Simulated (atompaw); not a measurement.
# A PAW (atompaw) potential for Ge, from input to tests

Task: generate the file, and judge it by its logarithmic derivatives, its ghosts and its cutoff.

Program: atompaw 4.2.0.5. Reference atom: PBE, scalar-relativistic, spherical and spin-unpolarised. All values are calculated.

### Step 1. The atom and the settings

The settings as typed:

```
element                 : germanium (Ge, Z = 32)
type                    : PAW
frozen core             : [Ar]
valence charge          : 14
reference configuration : 3d10 4s2 4p2
partial waves           : 4s (bound): rc 1.80 bohr; 4s channel at -0.55 Ry: rc 1.85 bohr; 4p (bound): rc 1.85 bohr; 4p channel at 2.2 Ry: rc 1.85 bohr; 3d (bound): rc 1.25 bohr; 3d channel at 1.15 Ry: rc 1.25 bohr
local potential         : troulliermartins scheme with l = 3 at 0.5 Ry, radius 1.75 bohr
core correction         : smooth core density matched at 1.55 bohr
augmentation charge     : sinc compensation charge, radius 1.45 bohr; PAW radius 1.85 bohr; waves and projectors: custom rrkj vanderbiltortho
```

An earlier all-electron run gives the scale for the radii.

All-electron outer shells of the reference configuration (PBE, scalar-relativistic, ld1.x):

| shell | level (eV) | outermost node (bohr) | outermost maximum (bohr) |
| --- | --- | --- | --- |
| 3s | -168.49 | 0.26 | 0.54 |
| 3p | -115.62 | 0.23 | 0.54 |
| 3d | -29.31 | – | 0.50 |
| 4s | -11.73 | 0.77 | 1.75 |
| 4p | -3.90 | 0.82 | 2.22 |

### Step 2. Generating the potential

The input, Ge.input:

```
Ge 32
GGA-PBE scalarrelativistic loggrid 1500 logderivrange -4 5 226
4 4 3 0 0 0
4 1 2
0 0 0
c
c
c
v
c
c
v
v
2
1.85 1.45 1.75 1.55
y
-0.55
n
y
2.2
n
y
1.15
n
custom rrkj vanderbiltortho sinc
3 0.5 troulliermartins
1.80
1.85
1.85
1.85
1.25
1.25
PWSCFOUT
UPFDX 0.0125d0 UPFXMIN -7.d0 UPFZMESH 32.d0
END
```

Launch:

```bash
$ atompaw < Ge.input > Ge.log
```

The output, the file Ge (summary file):

```text
 Completed calculations for Ge (AE)

 Exchange-correlation type: GGA, Perdew-Burke-Ernzerhof

 Radial integration grid is logarithmic 
 r0 =   2.6318935E-04 h =   8.4220592E-03   n =      1500 rmax =   8.0000000E+01

 Scalar relativistic calculation

 AEatom converged in  45 iterations
   nz     =  32.00
   delta  =       7.277161773879E-17

 All Electron Orbital energies:         
  n  l      occupancy      energy
  1  0      2.0000000E+00 -8.0563144E+02
  2  0      2.0000000E+00 -1.0082498E+02
  3  0      2.0000000E+00 -1.2383854E+01
  4  0      2.0000000E+00 -8.6224754E-01
  2  1      6.0000000E+00 -8.8103621E+01
  3  1      6.0000000E+00 -8.4979466E+00
  4  1      2.0000000E+00 -2.8630833E-01
  3  2      1.0000000E+01 -2.1543072E+00

 Total energy
   Total                    :    -4197.66637632372294

 ---
 Completed calculations for Ge (SC)

 Exchange-correlation type: GGA, Perdew-Burke-Ernzerhof

 Radial integration grid is logarithmic 
 r0 =   2.6318935E-04 h =   8.4220592E-03   n =      1500 rmax =   8.0000000E+01

 Scalar relativistic calculation

 SCatom converged in   3 iterations
   nz     =  32.00
   delta  =       1.432108483778E-17

 Valence Electron Orbital energies:         
  n  l      occupancy      energy
   4  0      2.0000000E+00 -8.6224754E-01
   4  1      2.0000000E+00 -2.8630833E-01
   3  2      1.0000000E+01 -2.1543072E+00

 Total energy
   Total                    :    -4197.66637632101083
   Valence                  :     -315.20932603732518

 PAW parameters: 
       lmax =            2
         rc =    1.8537812945206433     
        irc =         1053
   rc_shape =    1.4520095610576165     
    rc_vloc =    1.7624198546950836     
    rc_core =    1.5532302349733869     
   Vloc: Norm-conserving Troullier-Martins with l= 3;e=   5.0000E-01
   Projector type: RRKJ pseudization + Vanderbilt ortho.
   Sinc^2 compensation charge shape zeroed at   1.4520E+00

 Number of basis functions     6
 No.   n  nodes  l      Energy         Cp coeff         Occ
  1    4    3    0   -0.8622475E+00 -0.2188538E+04  0.2000000E+01
  2  999    4    0   -0.5500000E+00 -0.9134011E+03  0.0000000E+00
  3    4    2    1   -0.2863083E+00  0.1076169E+03  0.2000000E+01
  4  999    3    1    0.2200000E+01  0.6375193E+01  0.0000000E+00
  5    3    0    2   -0.2154307E+01 -0.7300013E+00  0.1000000E+02
  6  999    1    2    0.1150000E+01 -0.2949813E+00  0.0000000E+00

 Eigenvalues of overlap operator (in the basis of projectors):
    1        1.48431762E-01
    2        3.80511548E-01
    3        4.55611000E-01
    4        4.03953329E+01
    5        2.19094804E+02
    6        1.22670875E+05

 Orbital leakage outside PAW augmentation regions
   orb  is_core?  %out_of_sphere
   1 0    T           0.00
   2 0    T           0.00
   3 0    T           0.03
   4 0    F          58.02
   2 1    T           0.00
   3 1    T           0.11
   4 1    F          80.40
   3 2    F           1.74

 Summary of PAW energies
   Total valence energy     :   -315.26525275479537
   Smooth energy            :     63.14562100960582
   One center               :   -378.41087376440117
   Smooth kinetic           :     55.20680247072037
   Vloc energy              :     -4.70685650148664
   Smooth exch-corr         :     -9.71869306489424
   One-center xc            :   -149.27502887714002
```

It took 14 s on 1 thread of Intel Xeon Platinum 8259CL at 2.50GHz, shared host.

All-electron and pseudo partial waves u(r) = r·R(r), from the program's wave files:

| r (bohr) | 4p AE | 4p PS |
| --- | --- | --- |
| 0.071 | 0.1231 | 0.0020 |
| 0.142 | 0.1300 | 0.0078 |
| 0.213 | 0.0216 | 0.0175 |
| 0.285 | -0.1050 | 0.0310 |
| 0.356 | -0.1959 | 0.0478 |
| 0.427 | -0.2406 | 0.0677 |
| 0.498 | -0.2437 | 0.0905 |
| 0.569 | -0.2157 | 0.1157 |
| 0.640 | -0.1668 | 0.1431 |
| 0.712 | -0.1045 | 0.1725 |
| 0.783 | -0.0369 | 0.2029 |
| 0.854 | 0.0325 | 0.2342 |
| 0.925 | 0.1008 | 0.2660 |
| 0.996 | 0.1661 | 0.2980 |
| 1.067 | 0.2272 | 0.3298 |
| 1.138 | 0.2836 | 0.3611 |
| 1.210 | 0.3356 | 0.3920 |
| 1.281 | 0.3818 | 0.4215 |
| 1.352 | 0.4230 | 0.4496 |
| 1.423 | 0.4594 | 0.4761 |
| 1.494 | 0.4912 | 0.5010 |
| 1.565 | 0.5188 | 0.5238 |
| 1.637 | 0.5428 | 0.5449 |
| 1.708 | 0.5626 | 0.5633 |
| 1.779 | 0.5791 | 0.5791 |
| 1.850 | 0.5923 | 0.5923 |

### Step 3. Does it scatter like the atom?

Taken from the files of the generation run. The phase is arctan(r·u′/u) with u = r·R, unwrapped, with energies in Ry. A pole is an energy at which the radial function vanishes at the test radius. The pseudo phase is shifted by a multiple of π to meet the all-electron one at the reference energy. Levels narrower than the energy grid can be missing from the poles. The last column is the largest difference on the grid between −1 and +1 Ry.

```tsv
channel	radius (bohr)	reference (Ry)	poles AE	poles PS	window around the reference with phases within 0.05 rad (Ry)	largest difference near zero (rad)
s	1.85	-0.86	3.09	3.11	the whole range	0.000
p	1.85	-0.29	4.76	4.72	the whole range	0.000
d	1.85	-2.15	-1.99	-1.99	the whole range	0.000
```

Phases (rad) along the scan:

| E (Ry) | s AE | s PS | p AE | p PS |
| --- | --- | --- | --- | --- |
| -4.00 | 1.200 | 1.201 | 1.265 | 1.263 |
| -3.52 | 1.155 | 1.155 | 1.240 | 1.238 |
| -3.04 | 1.092 | 1.092 | 1.208 | 1.206 |
| -2.56 | 0.999 | 0.999 | 1.166 | 1.165 |
| -2.08 | 0.849 | 0.849 | 1.110 | 1.110 |
| -1.60 | 0.584 | 0.584 | 1.031 | 1.030 |
| -1.12 | 0.109 | 0.108 | 0.910 | 0.910 |
| -0.64 | -0.500 | -0.501 | 0.711 | 0.711 |
| -0.16 | -0.934 | -0.934 | 0.363 | 0.363 |
| 0.32 | -1.174 | -1.173 | -0.173 | -0.173 |
| 0.80 | -1.312 | -1.312 | -0.691 | -0.692 |
| 1.28 | -1.401 | -1.401 | -1.017 | -1.018 |
| 1.76 | -1.463 | -1.462 | -1.205 | -1.205 |
| 2.24 | -1.510 | -1.509 | -1.321 | -1.321 |
| 2.72 | -1.547 | -1.545 | -1.399 | -1.399 |
| 3.20 | -1.578 | -1.576 | -1.456 | -1.456 |
| 3.68 | -1.605 | -1.603 | -1.499 | -1.500 |
| 4.16 | -1.630 | -1.627 | -1.534 | -1.536 |
| 4.64 | -1.654 | -1.649 | -1.564 | -1.566 |

### Step 4. Plane-wave convergence, by spherical Bessel functions

A separate test, outside the generator: the pseudo-atom's Hamiltonian at the reference potential is diagonalised in spherical Bessel functions j_l(qr) that vanish at 20 bohr, with q² up to the cutoff.

All-electron valence levels (Ry): 4s -0.8622, 4p -0.2863, 3d -2.1543. The lowest levels of each channel (Ry) by cutoff; the last column sums, over occupied levels, occupation times the distance from the level at 400 Ry. A positive value at high cutoff is not a bound level.

| cutoff (Ry) | s #1 | s #2 | p #1 | d #1 | f #1 | Σ f·Δε (mRy) |
| --- | --- | --- | --- | --- | --- | --- |
| 8 | -0.8602 | -0.0332 | -0.2862 | 0.0428 | 0.1080 | 21976.3 |
| 15 | -0.8942 | -0.8316 | -0.2863 | -0.6170 | 0.1080 | 15435.3 |
| 21 | -5.5569 | -0.8622 | -0.2863 | -1.4255 | 0.1080 | 7289.2 |
| 35 | -9.4371 | -0.8623 | -0.2863 | -2.0132 | 0.1080 | 1411.2 |
| 45 | -9.5016 | -0.8623 | -0.2863 | -2.1145 | 0.1080 | 398.4 |
| 60 | -9.5711 | -0.8623 | -0.2863 | -2.1500 | 0.1080 | 42.9 |
| 80 | -9.5770 | -0.8623 | -0.2863 | -2.1534 | 0.1080 | 8.8 |
| 110 | -9.5890 | -0.8623 | -0.2863 | -2.1541 | 0.1080 | 2.1 |
| 140 | -9.5951 | -0.8623 | -0.2863 | -2.1542 | 0.1080 | 1.1 |
| 160 | -9.5987 | -0.8623 | -0.2863 | -2.1543 | 0.1080 | 0.6 |
| 200 | -9.6035 | -0.8623 | -0.2863 | -2.1543 | 0.1080 | 0.2 |
| 400 | -9.6108 | -0.8623 | -0.2863 | -2.1543 | 0.1080 | 0.0 |

The sum stays within 10 mRy from 80 Ry and within 1 mRy from 160 Ry. The sum leaves out empty levels, which can need more. Ghost test: ghost state, bound below the all-electron valence or empty levels of the same l: s at -130.8 eV.

### Step 5. Summary of results

| quantity | value |
| --- | --- |
| cutoffs for 10 and 1 mRy, occupied levels | 80 Ry and 160 Ry |
| bound ghosts | s at -130.76 eV |
| largest phase difference near zero energy, channels read | 0.000 rad |
| lowest eigenvalue of the overlap (Bessel basis) | 0.111 (s) |
| share of valence orbitals outside the PAW sphere | 4s 58 %, 4p 80 %, 3d 2 % |
| UPF file | written |

In words: A bound ghost (s) makes it unfit for use: electrons can fall into a state that the atom doesn't have. By its cutoff, 80 Ry for the looser tolerance, it is hard. The slowest occupied level is 3d: taken alone it needs 80 Ry to come within 1 mRy, against 18 Ry for 4s. Near zero energy the phases of the channels with partial waves agree within 0.001 rad.
